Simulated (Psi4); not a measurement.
# UTPSSh/aug-cc-pVTZ run of BrMg (SMILES [Mg][Br])

Aim: the vertical ionisation energy of BrMg at UTPSSh/aug-cc-pVTZ, from 2 runs. 

The calculation is run with Psi4 1.11.

## Step 1: The molecule

BrMg: 2 atoms, total charge 0, spin state doublet. SMILES: `[Mg][Br]`. Geometry: relaxed at PBE0-D4/def2-TZVP.

Bond lengths: Mg1–Br2 2.369 Å.

## Step 2: Energy and gradient at UTPSSh/aug-cc-pVTZ

File brmg.xyz:

```xyz
2
BrMg
Mg    -0.994600     0.306400    -0.519100
Br     1.024100    -0.366500     0.523200
```

File calc.py:

```python
import psi4

psi4.set_memory(1600000000)
psi4.set_num_threads(1)
psi4.core.set_output_file('run.log', False)

with open('brmg.xyz') as f:
    atoms = ''.join(f.readlines()[2:])
mol = psi4.geometry('0 2\n' + atoms + 'symmetry c1\nno_reorient\nno_com')

psi4.set_options({
    'basis': 'aug-cc-pVTZ',
    'reference': 'uks',
    'puream': True,
    'e_convergence': 1e-09,
    'd_convergence': 1e-08,
    'scf_type': 'pk',
    'dft_radial_points': 99,
    'dft_spherical_points': 590,
    'maxiter': 200,
})

E, wfn = psi4.gradient('TPSSH', return_wfn=True)
psi4.oeprop(wfn, 'WIBERG_LOWDIN_INDICES', 'QUADRUPOLE', 'DIPOLE', title='TPSSH')
print('gradient / Eh bohr^-1')
print(E.np.round(6))
print(f'energy = {wfn.energy():.10f} Eh')
for k, v in sorted(psi4.core.scalar_variables().items()):
    print(f'{k:45s} {v:18.10f}')
```

Launch:

```console
python calc.py
```

run.log, shortened:

```text
[...]
  Running in c1 symmetry.
[...]
  Nuclear repulsion =   93.799672923556727
[...]
  Multiplicity = 2
[...]
  Nalpha       = 24
  Nbeta        = 23
[...]
    Number of basis functions: 109
[...]
   @UKS iter   1: -2773.88336511519265   -1.32038e+00   1.19305e-02 ADIIS/DIIS
[...]
   @UKS iter  11: -2774.26112707165748   -3.04681e-11   5.99534e-09 DIIS
[...]
   @S^2 Observed:                7.504987591E-01
[...]
    Orbital Energies [Eh]
    ---------------------
    Alpha Occupied:
       1A   -482.526011     2A    -62.239323     3A    -56.024376
       4A    -56.023224     5A    -56.023224     6A    -46.770480
       7A     -8.581907     8A     -6.397604     9A     -6.393995
      10A     -6.393995    11A     -3.111740    12A     -2.522925
      13A     -2.521827    14A     -2.521827    15A     -2.519044
      16A     -2.519042    17A     -1.848870    18A     -1.848870
      19A     -1.845659    20A     -0.707967    21A     -0.316605
      22A     -0.267448    23A     -0.267448    24A     -0.194302
    Alpha Virtual:
      25A     -0.056184    26A     -0.056184    27A     -0.011020
[...]
  @UKS Final Energy: -2774.26112707165748
   => Energetics <=
    Nuclear Repulsion Energy =             93.7996729235567273
    One-Electron Energy =               -4049.7182973458729975
    Two-Electron Energy =                1278.8371367015151918
    DFT Exchange-Correlation Energy =     -97.1796393508556662
    Empirical Dispersion Energy =           0.0000000000000000
    VV10 Nonlocal Energy =                  0.0000000000000000
    Total Energy =                      -2774.2611270716570289
[...]
  -Total Gradient:
     Atom            X                  Y                   Z
    ------   -----------------  -----------------  -----------------
       1        0.001390537983    -0.000463512662     0.000717965890
       2       -0.001388989645     0.000462996441    -0.000717166455
[...]
 Multipole Moments:
 ------------------------------------------------------------------------------------
     Multipole            Electronic (a.u.)      Nuclear  (a.u.)        Total (a.u.)
 ------------------------------------------------------------------------------------
 L = 1.  Multiply by 2.5417464519 to convert [e a0] to [Debye]
 Dipole X            :        -46.2646919           45.1801391           -1.0845528
 Dipole Y            :         17.6538345          -17.2923169            0.3615176
 Dipole Z            :        -23.3931617           22.8331828           -0.5599789
 Magnitude           :                                                    1.2729989
 L = 2.  Multiply by 1.3450342976 to convert [e a0^2] to [Debye ang]
 Quadrupole XX       :       -196.5609356          173.4754668          -23.0854688
 Quadrupole XY       :         60.5241478          -59.9709916            0.5531563
[...]
```

Standard output:

```text
gradient / Eh bohr^-1
[[ 0.001391 -0.000464  0.000718]
 [-0.001389  0.000463 -0.000717]]
energy = -2774.2611270717 Eh
CURRENT ENERGY                                  -2774.2611270717
CURRENT REFERENCE ENERGY                        -2774.2611270717
DD SOLVATION ENERGY                                 0.0000000000
DFT FUNCTIONAL TOTAL ENERGY                     -2774.2611270717
DFT TOTAL ENERGY                                -2774.2611270717
DFT VV10 ENERGY                                     0.0000000000
DFT XC ENERGY                                     -97.1796393509
GRID ELECTRONS ALPHA                               23.9999998522
GRID ELECTRONS BETA                                22.9999998529
GRID ELECTRONS TOTAL                               46.9999997050
NUCLEAR REPULSION ENERGY                           93.7996729236
ONE-ELECTRON ENERGY                             -4049.7182973459
PCM POLARIZATION ENERGY                             0.0000000000
PE ENERGY                                           0.0000000000
SCF ITERATION ENERGY                            -2774.2611270717
SCF ITERATIONS                                     11.0000000000
SCF TOTAL ENERGY                                -2774.2611270717
TWO-ELECTRON ENERGY                              1278.8371367015
XC GRID RADIAL POINTS                              99.0000000000
XC GRID SPHERICAL POINTS                          590.0000000000
XC GRID TOTAL POINTS                           115318.0000000000
```

Wall time 4.7 min (1 thread of AMD EPYC 7R43 (Zen 3), shared host); peak memory 1.3 GiB.

## Step 3: The singlet cation: the energy at TPSSh/aug-cc-pVTZ

File calc.in:

```
memory 1600 mb

molecule mol {
  1 1
  Mg    -1.87952160     0.57901208    -0.98095683
  Br     1.93526852    -0.69258462     0.98870471
  units au
  symmetry c1
}

set basis aug-cc-pVTZ
set reference rks
set puream true
set e_convergence 1e-09
set d_convergence 1e-08
set scf_type pk
set dft_radial_points 99
set dft_spherical_points 590

energy_value, wavefunction = energy('tpssh', return_wfn=True)
oeprop(wavefunction, 'MAYER_INDICES', 'MULLIKEN_CHARGES', 'DIPOLE')
```

Launch:

```console
psi4 calc.in calc.out -n 1
```

calc.out, shortened:

```text
[...]
  Running in c1 symmetry.
[...]
  Nuclear repulsion =   93.799673156051952
[...]
  Multiplicity = 1
[...]
  Nalpha       = 23
  Nbeta        = 23
[...]
    Number of basis functions: 109
[...]
   @RKS iter   1: -2773.61038512263849   -1.04740e+00   1.17875e-02 DIIS/ADIIS
[...]
   @RKS iter  10: -2773.97905766801023   -9.18590e-11   7.87916e-09 DIIS
[...]
    Orbital Energies [Eh]
    ---------------------
    Doubly Occupied:
       1A   -482.729834     2A    -62.442224     3A    -56.228193
       4A    -56.225742     5A    -56.225742     6A    -47.076784
       7A     -8.783895     8A     -6.602321     9A     -6.594470
      10A     -6.594470    11A     -3.410670    12A     -2.726870
      13A     -2.724681    14A     -2.724681    15A     -2.718643
      16A     -2.718641    17A     -2.147379    18A     -2.147379
      19A     -2.144206    20A     -0.900611    21A     -0.511538
      22A     -0.453778    23A     -0.453778
[...]
  @RKS Final Energy: -2773.97905766801023
   => Energetics <=
    Nuclear Repulsion Energy =             93.7996731560519521
    One-Electron Energy =               -4039.2551433229446047
    Two-Electron Energy =                1268.4589134766110874
    DFT Exchange-Correlation Energy =     -96.9825009777288898
    Empirical Dispersion Energy =           0.0000000000000000
    VV10 Nonlocal Energy =                  0.0000000000000000
    Total Energy =                      -2773.9790576680102276
[...]
 Multipole Moments:
 ------------------------------------------------------------------------------------
     Multipole            Electronic (a.u.)      Nuclear  (a.u.)        Total (a.u.)
 ------------------------------------------------------------------------------------
 L = 1.  Multiply by 2.5417464519 to convert [e a0] to [Debye]
 Dipole X            :          0.0000000            0.0000000            0.0000000
 Dipole Y            :          0.0000000            0.0000000            0.0000000
 Dipole Z            :         -0.0962923           -4.6795368           -4.7758290
 Magnitude           :                                                    4.7758290
[...]
  Mulliken Charges: (a.u.)
   Center  Symbol    Alpha    Beta     Spin     Total
       1    MG     5.53974  5.53974  0.00000  0.92051
       2    BR    17.46026 17.46026  0.00000  0.07949
   Total alpha = 23.00000, Total beta = 23.00000, Total charge =  1.00000
  Mayer Bond Indices:
[...]
```

It took 84 s on 1 thread of AMD EPYC 7R43 (Zen 3), shared host; peak memory 1.3 GiB.

## Step 4: Outcome

Level: UTPSSh/aug-cc-pVTZ.

| quantity | value |
| --- | --- |
| doublet BrMg: total energy | -2774.26113 Eh |
| doublet BrMg: dipole moment | 3.24 D |
| doublet BrMg: HOMO energy (highest over α and β) | -5.29 eV |
| doublet BrMg: LUMO energy (lowest over α and β) | -4.19 eV |
| doublet BrMg: ⟨S²⟩ | 0.750 |
| doublet BrMg: largest force on an atom | 0.084 eV/Å |
| singlet cation: total energy | -2773.97906 Eh |
| singlet cation: HOMO energy | -12.35 eV |
| singlet cation: LUMO energy | -9.81 eV |
| singlet cation: HOMO–LUMO gap | 2.54 eV |
| vertical ionisation energy (to the singlet cation) | 7.675 eV |

**Reading.** Removing an electron at fixed nuclei costs 7.68 eV (741 kJ/mol). The negative HOMO energy of the first species, 5.29 eV, lies 2.39 eV below that difference.
